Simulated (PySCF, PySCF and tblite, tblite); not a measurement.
# C5H8F2: a scan of ring puckering, part 2 of 4

PySCF and tblite. Atoms count from 0. Earlier steps stand in the parts before.

### 10 Shieldings, coordinate held at 33.9: PBE0/pcSseg-1

What the job is given:

```
{"job": {"kind": "nmr", "xc": "PBE0", "basis": "pcSseg-1", "every": 1, "pop": false}, "charge": 0, "multiplicity": 1}
F     -2.142914    -1.530349     0.012002
C     -1.587426    -0.323494    -0.273194
F     -2.555966     0.597547    -0.031529
C     -0.399124    -0.075251     0.624324
C      0.878930    -0.866063     0.315771
C      1.172239     0.215426    -0.730994
C      0.495191     1.170915     0.254165
H     -1.386623    -0.307415    -1.352872
H     -0.766088    -0.115542     1.654848
H      0.757859    -1.895011    -0.027040
H      1.574086    -0.834877     1.146295
H      0.621046     0.083321    -1.652763
H      2.219853     0.408312    -0.967499
H     -0.015733     2.048764    -0.140202
H      1.134883     1.445015     1.083105
```

What it wrote:

```text
coarse grid: 12568 points
cycle   1  E = -394.3941660302  dE =  9.428e-01  |g| = 6.895e-01  |ddm| = 3.279e+00
cycle   2  E = -394.3298961625  dE =  6.427e-02  |g| = 9.643e-01  |ddm| = 9.407e-01
cycle   3  E = -394.4783595409  dE = -1.485e-01  |g| = 5.065e-02  |ddm| = 5.536e-01
cycle   4  E = -394.4786805918  dE = -3.211e-04  |g| = 3.213e-02  |ddm| = 6.220e-02
cycle   5  E = -394.4789114199  dE = -2.308e-04  |g| = 5.143e-03  |ddm| = 3.069e-02
cycle   6  E = -394.4789169681  dE = -5.548e-06  |g| = 7.585e-04  |ddm| = 5.103e-03
final grid: 122224 points
cycle   7  E = -394.5354093020  dE = -4.554e-05  |g| = 9.162e-03  |ddm| = 3.020e-02
cycle   8  E = -394.5353951528  dE =  1.415e-05  |g| = 1.251e-02  |ddm| = 1.708e-02
cycle   9  E = -394.5354289520  dE = -3.380e-05  |g| = 8.642e-04  |ddm| = 9.705e-03
cycle  10  E = -394.5354290684  dE = -1.164e-07  |g| = 2.679e-04  |ddm| = 8.077e-04
cycle  11  E = -394.5354290788  dE = -1.041e-08  |g| = 6.804e-05  |ddm| = 1.879e-04
cycle  12  E = -394.5354290797  dE = -9.361e-10  |g| = 1.859e-05  |ddm| = 6.394e-05
converged SCF energy = -394.5354290797

GIAO shielding tensors (ppm)
atom      isotropic    diamagn.    paramagn.     s11        s22        s33       span
  0 F      310.452     471.400    -160.948    210.796    341.350    379.209    168.413
  1 C       63.538     241.244    -177.706     39.922     67.742     82.950     43.028
  2 F      309.291     471.439    -162.148    208.096    340.330    379.448    171.351
  3 C      141.906     249.861    -107.955    134.060    141.409    150.250     16.190
  4 C      158.646     249.475     -90.829    141.968    164.653    169.317     27.349
  5 C      162.573     249.135     -86.562    143.133    171.255    173.332     30.199
  6 C      155.819     249.907     -94.088    138.106    162.851    166.500     28.394
  7 H       25.187      28.883      -3.696     23.037     25.442     27.081      4.044
  8 H       29.300      30.922      -1.623     24.724     28.640     34.535      9.811
  9 H       29.858      30.345      -0.487     25.527     27.216     36.832     11.306
 10 H       29.734      31.131      -1.397     26.828     27.610     34.763      7.935
 11 H       29.770      31.191      -1.421     25.610     29.923     33.776      8.166
 12 H       29.922      29.604       0.317     25.625     26.281     37.860     12.235
 13 H       29.794      30.483      -0.688     25.540     27.192     36.651     11.111
 14 H       29.710      31.241      -1.530     26.865     27.650     34.616      7.751
```

Wall time 12 s (1 thread of Arm Neoverse V2, shared host); peak memory 0.75 GiB.

This run: HOMO -8.91 eV, LUMO 1.30 eV; dipole 2.44 D.

### 11 Shieldings, coordinate held at -29: PBE0/pcSseg-1

What the job is given:

```
{"job": {"kind": "nmr", "xc": "PBE0", "basis": "pcSseg-1", "every": 1, "pop": false}, "charge": 0, "multiplicity": 1}
F     -2.145001    -1.508541     0.823130
C     -1.770482    -0.343722     0.232347
F     -2.561102     0.619832     0.772471
C     -0.306479    -0.051069     0.485929
C      0.734318    -0.929148    -0.221992
C      1.629698     0.316735    -0.242251
C      0.334407     1.136719    -0.280194
H     -2.023687    -0.419221    -0.837397
H     -0.132274     0.014899     1.558629
H      0.408487    -1.210552    -1.219624
H      1.090836    -1.809715     0.309105
H      2.316186     0.426897    -1.079676
H      2.166531     0.447167     0.692503
H     -0.066049     1.221810    -1.286248
H      0.324823     2.109208     0.207684
```

What it wrote:

```text
coarse grid: 12568 points
cycle   1  E = -394.4024744182  dE =  9.255e-01  |g| = 6.916e-01  |ddm| = 3.296e+00
cycle   2  E = -394.3352189147  dE =  6.726e-02  |g| = 9.723e-01  |ddm| = 9.757e-01
cycle   3  E = -394.4872112197  dE = -1.520e-01  |g| = 4.811e-02  |ddm| = 5.796e-01
cycle   4  E = -394.4875164923  dE = -3.053e-04  |g| = 2.933e-02  |ddm| = 5.748e-02
cycle   5  E = -394.4877084852  dE = -1.920e-04  |g| = 5.711e-03  |ddm| = 2.865e-02
cycle   6  E = -394.4877153359  dE = -6.851e-06  |g| = 9.410e-04  |ddm| = 5.256e-03
final grid: 122224 points
cycle   7  E = -394.5448840317  dE = -4.731e-05  |g| = 8.804e-03  |ddm| = 2.918e-02
cycle   8  E = -394.5448717505  dE =  1.228e-05  |g| = 1.189e-02  |ddm| = 1.617e-02
cycle   9  E = -394.5449020616  dE = -3.031e-05  |g| = 7.737e-04  |ddm| = 9.074e-03
cycle  10  E = -394.5449021561  dE = -9.448e-08  |g| = 2.557e-04  |ddm| = 7.516e-04
cycle  11  E = -394.5449021657  dE = -9.571e-09  |g| = 6.862e-05  |ddm| = 1.819e-04
cycle  12  E = -394.5449021667  dE = -9.713e-10  |g| = 1.697e-05  |ddm| = 6.321e-05
converged SCF energy = -394.5449021667

GIAO shielding tensors (ppm)
atom      isotropic    diamagn.    paramagn.     s11        s22        s33       span
  0 F      309.484     471.046    -161.562    217.495    336.439    374.517    157.022
  1 C       59.499     239.541    -180.043     44.852     62.559     71.085     26.233
  2 F      309.312     471.050    -161.738    216.948    336.457    374.530    157.582
  3 C      142.440     251.254    -108.814    120.214    139.638    167.468     47.254
  4 C      159.600     248.949     -89.349    145.017    165.252    168.531     23.514
  5 C      164.237     250.630     -86.393    151.669    169.599    171.445     19.777
  6 C      158.474     249.127     -90.652    143.624    163.809    167.991     24.367
  7 H       25.808      28.510      -2.702     24.512     25.160     27.753      3.241
  8 H       29.270      31.778      -2.508     26.339     29.667     31.803      5.464
  9 H       30.159      31.223      -1.064     27.837     28.370     34.269      6.431
 10 H       29.804      30.292      -0.489     25.888     26.477     37.046     11.159
 11 H       30.017      29.770       0.247     25.728     26.601     37.723     11.995
 12 H       29.971      30.744      -0.773     26.711     27.857     35.346      8.636
 13 H       30.145      31.256      -1.112     27.836     28.371     34.226      6.390
 14 H       29.766      30.336      -0.570     25.896     26.462     36.942     11.046
```

It took 12 s on 1 thread of Arm Neoverse V2, shared host; peak memory 0.75 GiB.

In short: HOMO -8.82 eV, LUMO 1.43 eV; dipole 2.42 D.

### 12 Shieldings, coordinate held at -15.6: PBE0/pcSseg-1

What the job is given:

```
{"job": {"kind": "nmr", "xc": "PBE0", "basis": "pcSseg-1", "every": 1, "pop": false}, "charge": 0, "multiplicity": 1}
F     -2.178581    -1.517329     0.653111
C     -1.753458    -0.340447     0.125338
F     -2.599410     0.609894     0.600232
C     -0.323808    -0.047637     0.529574
C      0.759542    -0.948382    -0.087711
C      1.596404     0.306927    -0.377366
C      0.343722     1.164809    -0.143765
H     -1.896549    -0.396495    -0.965664
H     -0.272552    -0.008138     1.618423
H      0.414504    -1.441586    -0.994430
H      1.198815    -1.690940     0.573492
H      2.045480     0.369153    -1.365361
H      2.363419     0.478104     0.373591
H     -0.152779     1.441594    -1.071575
H      0.462335     2.051665     0.473621
```

What it wrote:

```text
coarse grid: 12568 points
cycle   1  E = -394.4055400928  dE =  9.072e-01  |g| = 6.928e-01  |ddm| = 3.322e+00
cycle   2  E = -394.3395539318  dE =  6.599e-02  |g| = 9.695e-01  |ddm| = 9.640e-01
cycle   3  E = -394.4907681221  dE = -1.512e-01  |g| = 4.941e-02  |ddm| = 5.692e-01
cycle   4  E = -394.4910940222  dE = -3.259e-04  |g| = 2.961e-02  |ddm| = 5.834e-02
cycle   5  E = -394.4912894882  dE = -1.955e-04  |g| = 5.680e-03  |ddm| = 2.862e-02
cycle   6  E = -394.4912962786  dE = -6.790e-06  |g| = 9.248e-04  |ddm| = 5.265e-03
final grid: 122224 points
cycle   7  E = -394.5478765204  dE = -4.553e-05  |g| = 8.870e-03  |ddm| = 2.990e-02
cycle   8  E = -394.5478643626  dE =  1.216e-05  |g| = 1.189e-02  |ddm| = 1.618e-02
cycle   9  E = -394.5478950529  dE = -3.069e-05  |g| = 8.272e-04  |ddm| = 9.086e-03
cycle  10  E = -394.5478951603  dE = -1.074e-07  |g| = 2.484e-04  |ddm| = 7.643e-04
cycle  11  E = -394.5478951691  dE = -8.811e-09  |g| = 6.865e-05  |ddm| = 1.676e-04
cycle  12  E = -394.5478951701  dE = -9.705e-10  |g| = 1.695e-05  |ddm| = 6.336e-05
converged SCF energy = -394.5478951701

GIAO shielding tensors (ppm)
atom      isotropic    diamagn.    paramagn.     s11        s22        s33       span
  0 F      309.927     471.275    -161.348    222.268    336.569    370.945    148.677
  1 C       58.520     240.686    -182.166     44.498     60.187     70.875     26.377
  2 F      309.867     471.255    -161.389    222.271    336.561    370.768    148.497
  3 C      147.543     250.989    -103.446    129.419    150.628    162.582     33.163
  4 C      163.708     248.634     -84.926    150.150    160.624    180.350     30.200
  5 C      168.468     250.213     -81.745    158.009    167.293    180.101     22.092
  6 C      163.628     248.656     -85.028    150.042    160.615    180.226     30.184
  7 H       25.801      28.798      -2.997     24.750     25.017     27.635      2.886
  8 H       28.960      31.350      -2.390     26.257     28.829     31.796      5.539
  9 H       29.855      30.883      -1.028     26.849     28.676     34.040      7.192
 10 H       29.626      30.194      -0.567     25.938     26.847     36.094     10.156
 11 H       29.946      29.659       0.287     26.198     26.779     36.862     10.664
 12 H       29.708      30.238      -0.530     26.877     26.980     35.267      8.391
 13 H       29.857      30.890      -1.034     26.857     28.678     34.035      7.179
 14 H       29.623      30.189      -0.565     25.934     26.844     36.092     10.158
```

Run time: 12 s. Hardware: 1 thread of Arm Neoverse V2, shared host; peak memory 0.75 GiB.

This run: HOMO -8.86 eV, LUMO 1.33 eV; dipole 2.40 D.

### 13 Shieldings, coordinate held at 0: PBE0/pcSseg-1

What the job is given:

```
{"job": {"kind": "nmr", "xc": "PBE0", "basis": "pcSseg-1", "every": 1, "pop": false}, "charge": 0, "multiplicity": 1}
F     -2.188056    -1.522139     0.428816
C     -1.699275    -0.332767    -0.006945
F     -2.606004     0.604848     0.369903
C     -0.339580    -0.048920     0.597820
C      0.788718    -0.949797     0.064071
C      1.494608     0.281968    -0.525945
C      0.368869     1.183324     0.006920
H     -1.690053    -0.361389    -1.107839
H     -0.445049    -0.040315     1.683400
H      0.458454    -1.681504    -0.670366
H      1.346761    -1.465465     0.841142
H      1.585628     0.271655    -1.609313
H      2.472259     0.485062    -0.096421
H     -0.206796     1.696744    -0.760636
H      0.682725     1.911084     0.750531
```

What it wrote:

```text
coarse grid: 12568 points
cycle   1  E = -394.4045634165  dE =  9.007e-01  |g| = 6.922e-01  |ddm| = 3.357e+00
cycle   2  E = -394.3407951867  dE =  6.377e-02  |g| = 9.632e-01  |ddm| = 9.405e-01
cycle   3  E = -394.4896062184  dE = -1.488e-01  |g| = 5.051e-02  |ddm| = 5.505e-01
cycle   4  E = -394.4899461816  dE = -3.400e-04  |g| = 3.015e-02  |ddm| = 5.862e-02
cycle   5  E = -394.4901488853  dE = -2.027e-04  |g| = 5.552e-03  |ddm| = 2.864e-02
cycle   6  E = -394.4901553804  dE = -6.495e-06  |g| = 8.888e-04  |ddm| = 5.184e-03
final grid: 122224 points
cycle   7  E = -394.5464880304  dE = -4.575e-05  |g| = 9.015e-03  |ddm| = 2.865e-02
cycle   8  E = -394.5464753076  dE =  1.272e-05  |g| = 1.209e-02  |ddm| = 1.661e-02
cycle   9  E = -394.5465074802  dE = -3.217e-05  |g| = 8.648e-04  |ddm| = 9.270e-03
cycle  10  E = -394.5465075948  dE = -1.145e-07  |g| = 2.617e-04  |ddm| = 7.796e-04
cycle  11  E = -394.5465076044  dE = -9.663e-09  |g| = 6.796e-05  |ddm| = 1.709e-04
cycle  12  E = -394.5465076054  dE = -9.338e-10  |g| = 1.788e-05  |ddm| = 6.204e-05
converged SCF energy = -394.5465076054

GIAO shielding tensors (ppm)
atom      isotropic    diamagn.    paramagn.     s11        s22        s33       span
  0 F      311.795     471.397    -159.602    225.575    341.604    368.206    142.631
  1 C       59.159     241.643    -182.484     42.967     64.136     70.375     27.408
  2 F      311.796     471.391    -159.595    225.575    341.578    368.235    142.661
  3 C      149.360     250.863    -101.503    137.150    154.338    156.591     19.441
  4 C      166.016     248.748     -82.732    153.155    159.042    185.852     32.696
  5 C      170.249     249.751     -79.503    160.387    164.806    185.553     25.167
  6 C      166.013     248.756     -82.743    153.150    159.048    185.842     32.691
  7 H       25.696      29.148      -3.452     24.722     24.739     27.627      2.905
  8 H       29.068      31.223      -2.155     25.790     28.790     32.626      6.835
  9 H       29.794      30.554      -0.761     26.349     28.445     34.587      8.238
 10 H       29.387      30.208      -0.821     25.900     27.165     35.094      9.194
 11 H       29.745      29.907      -0.162     26.677     26.879     35.680      9.003
 12 H       29.686      29.650       0.036     26.458     26.832     35.768      9.310
 13 H       29.792      30.549      -0.757     26.345     28.446     34.586      8.241
 14 H       29.386      30.205      -0.819     25.900     27.166     35.092      9.192
```

Run time: 12 s. Hardware: 1 thread of Arm Neoverse V2, shared host; peak memory 0.75 GiB.

Key values: HOMO -8.87 eV, LUMO 1.24 eV; dipole 2.40 D.

### 14 Shieldings, coordinate held at 15.5: PBE0/pcSseg-1

What the job is given:

```
{"job": {"kind": "nmr", "xc": "PBE0", "basis": "pcSseg-1", "every": 1, "pop": false}, "charge": 0, "multiplicity": 1}
F     -2.160302    -1.523436     0.196564
C     -1.626041    -0.321375    -0.140174
F     -2.579989     0.602887     0.141305
C     -0.360446    -0.051010     0.648491
C      0.821064    -0.927202     0.197034
C      1.341256     0.248716    -0.644365
C      0.406431     1.183417     0.138927
H     -1.473603    -0.319889    -1.230552
H     -0.609200    -0.070386     1.710947
H      0.559063    -1.838749    -0.336710
H      1.481961    -1.176388     1.022831
H      1.075015     0.167299    -1.695552
H      2.405149     0.459703    -0.565131
H     -0.175892     1.897863    -0.439405
H      0.915211     1.707328     0.943401
```

What it wrote:

```text
coarse grid: 12568 points
cycle   1  E = -394.4060121495  dE =  9.116e-01  |g| = 6.903e-01  |ddm| = 3.311e+00
cycle   2  E = -394.3436471238  dE =  6.237e-02  |g| = 9.586e-01  |ddm| = 9.362e-01
cycle   3  E = -394.4905519120  dE = -1.469e-01  |g| = 5.100e-02  |ddm| = 5.481e-01
cycle   4  E = -394.4908905843  dE = -3.387e-04  |g| = 3.114e-02  |ddm| = 6.025e-02
cycle   5  E = -394.4911067083  dE = -2.161e-04  |g| = 5.294e-03  |ddm| = 2.970e-02
cycle   6  E = -394.4911125967  dE = -5.888e-06  |g| = 8.316e-04  |ddm| = 5.149e-03
final grid: 122224 points
cycle   7  E = -394.5471456345  dE = -4.699e-05  |g| = 9.042e-03  |ddm| = 2.836e-02
cycle   8  E = -394.5471321034  dE =  1.353e-05  |g| = 1.230e-02  |ddm| = 1.671e-02
cycle   9  E = -394.5471649055  dE = -3.280e-05  |g| = 8.376e-04  |ddm| = 9.480e-03
cycle  10  E = -394.5471650140  dE = -1.085e-07  |g| = 2.661e-04  |ddm| = 7.720e-04
cycle  11  E = -394.5471650243  dE = -1.024e-08  |g| = 6.502e-05  |ddm| = 1.770e-04
cycle  12  E = -394.5471650251  dE = -8.611e-10  |g| = 1.681e-05  |ddm| = 6.249e-05
converged SCF energy = -394.5471650251

GIAO shielding tensors (ppm)
atom      isotropic    diamagn.    paramagn.     s11        s22        s33       span
  0 F      313.184     471.463    -158.279    221.068    345.951    372.533    151.465
  1 C       61.071     242.031    -180.960     40.394     69.084     73.735     33.341
  2 F      313.197     471.445    -158.247    221.113    345.938    372.542    151.429
  3 C      146.463     250.690    -104.226    140.234    149.503    149.653      9.420
  4 C      163.987     248.916     -84.928    149.105    162.329    180.528     31.422
  5 C      167.264     249.499     -82.234    153.054    166.309    182.429     29.375
  6 C      163.929     248.944     -85.014    149.047    162.239    180.502     31.456
  7 H       25.465      29.165      -3.700     24.118     24.903     27.374      3.256
  8 H       29.302      31.162      -1.860     25.340     28.799     33.766      8.425
  9 H       29.846      30.355      -0.509     26.046     27.856     35.635      9.589
 10 H       29.353      30.524      -1.171     26.160     27.308     34.591      8.431
 11 H       29.645      30.464      -0.819     26.688     27.617     34.629      7.941
 12 H       29.788      29.554       0.234     26.274     26.345     36.745     10.471
 13 H       29.849      30.360      -0.511     26.054     27.855     35.637      9.582
 14 H       29.354      30.527      -1.173     26.162     27.310     34.591      8.428
```

Wall time 12 s (1 thread of Arm Neoverse V2, shared host); peak memory 0.75 GiB.

Key values: HOMO -8.93 eV, LUMO 1.29 eV; dipole 2.43 D.

### 15 Shieldings, coordinate held at 28.4: PBE0/pcSseg-1

What the job is given:

```
{"job": {"kind": "nmr", "xc": "PBE0", "basis": "pcSseg-1", "every": 1, "pop": false}, "charge": 0, "multiplicity": 1}
F     -2.141015    -1.528885     0.054215
C     -1.590660    -0.321663    -0.237307
F     -2.559617     0.598202     0.006281
C     -0.387135    -0.065033     0.641621
C      0.859549    -0.888997     0.284587
C      1.216201     0.222488    -0.711444
C      0.460513     1.172758     0.225209
H     -1.389061    -0.306468    -1.317909
H     -0.725300    -0.102098     1.680705
H      0.693930    -1.892909    -0.106161
H      1.555167    -0.929493     1.116249
H      0.730749     0.101024    -1.673669
H      2.275202     0.424282    -0.868925
H     -0.075519     2.011556    -0.216277
H      1.076644     1.516700     1.048514
```

What it wrote:

```text
coarse grid: 12568 points
cycle   1  E = -394.4011982127  dE =  9.322e-01  |g| = 6.894e-01  |ddm| = 3.281e+00
cycle   2  E = -394.3380692889  dE =  6.313e-02  |g| = 9.607e-01  |ddm| = 9.400e-01
cycle   3  E = -394.4854514723  dE = -1.474e-01  |g| = 5.075e-02  |ddm| = 5.518e-01
cycle   4  E = -394.4857774731  dE = -3.260e-04  |g| = 3.182e-02  |ddm| = 6.146e-02
cycle   5  E = -394.4860033922  dE = -2.259e-04  |g| = 5.157e-03  |ddm| = 3.045e-02
cycle   6  E = -394.4860089664  dE = -5.574e-06  |g| = 7.909e-04  |ddm| = 5.144e-03
final grid: 122224 points
cycle   7  E = -394.5424745439  dE = -5.064e-05  |g| = 9.215e-03  |ddm| = 3.347e-02
cycle   8  E = -394.5424605884  dE =  1.396e-05  |g| = 1.252e-02  |ddm| = 1.712e-02
cycle   9  E = -394.5424944270  dE = -3.384e-05  |g| = 8.756e-04  |ddm| = 9.704e-03
cycle  10  E = -394.5424945460  dE = -1.190e-07  |g| = 2.782e-04  |ddm| = 8.448e-04
cycle  11  E = -394.5424945574  dE = -1.136e-08  |g| = 6.910e-05  |ddm| = 1.973e-04
cycle  12  E = -394.5424945583  dE = -9.654e-10  |g| = 1.834e-05  |ddm| = 6.519e-05
converged SCF energy = -394.5424945583

GIAO shielding tensors (ppm)
atom      isotropic    diamagn.    paramagn.     s11        s22        s33       span
  0 F      311.783     471.460    -159.677    213.667    343.382    378.300    164.633
  1 C       63.075     241.646    -178.571     39.712     68.039     81.474     41.761
  2 F      311.309     471.471    -160.161    212.419    342.954    378.556    166.136
  3 C      143.133     250.200    -107.067    136.993    143.574    148.832     11.839
  4 C      160.183     249.319     -89.135    144.079    166.186    170.286     26.207
  5 C      163.483     249.405     -85.922    145.737    168.667    176.045     30.308
  6 C      158.934     249.514     -90.580    142.404    164.689    169.709     27.305
  7 H       25.243      28.981      -3.738     23.270     25.319     27.139      3.868
  8 H       29.342      31.024      -1.682     24.938     28.679     34.408      9.470
  9 H       29.866      30.337      -0.471     25.695     27.392     36.512     10.818
 10 H       29.584      30.932      -1.348     26.879     27.236     34.638      7.760
 11 H       29.724      31.009      -1.284     26.037     29.122     34.014      7.977
 12 H       29.897      29.634       0.264     25.816     26.321     37.554     11.739
 13 H       29.842      30.407      -0.565     25.712     27.383     36.431     10.718
 14 H       29.574      30.986      -1.412     26.876     27.270     34.576      7.700
```

Run time: 12 s. Hardware: 1 thread of Arm Neoverse V2, shared host; peak memory 0.75 GiB.

Key values: HOMO -9.01 eV, LUMO 1.33 eV; dipole 2.44 D.

(Continued in part 3 of 4.)
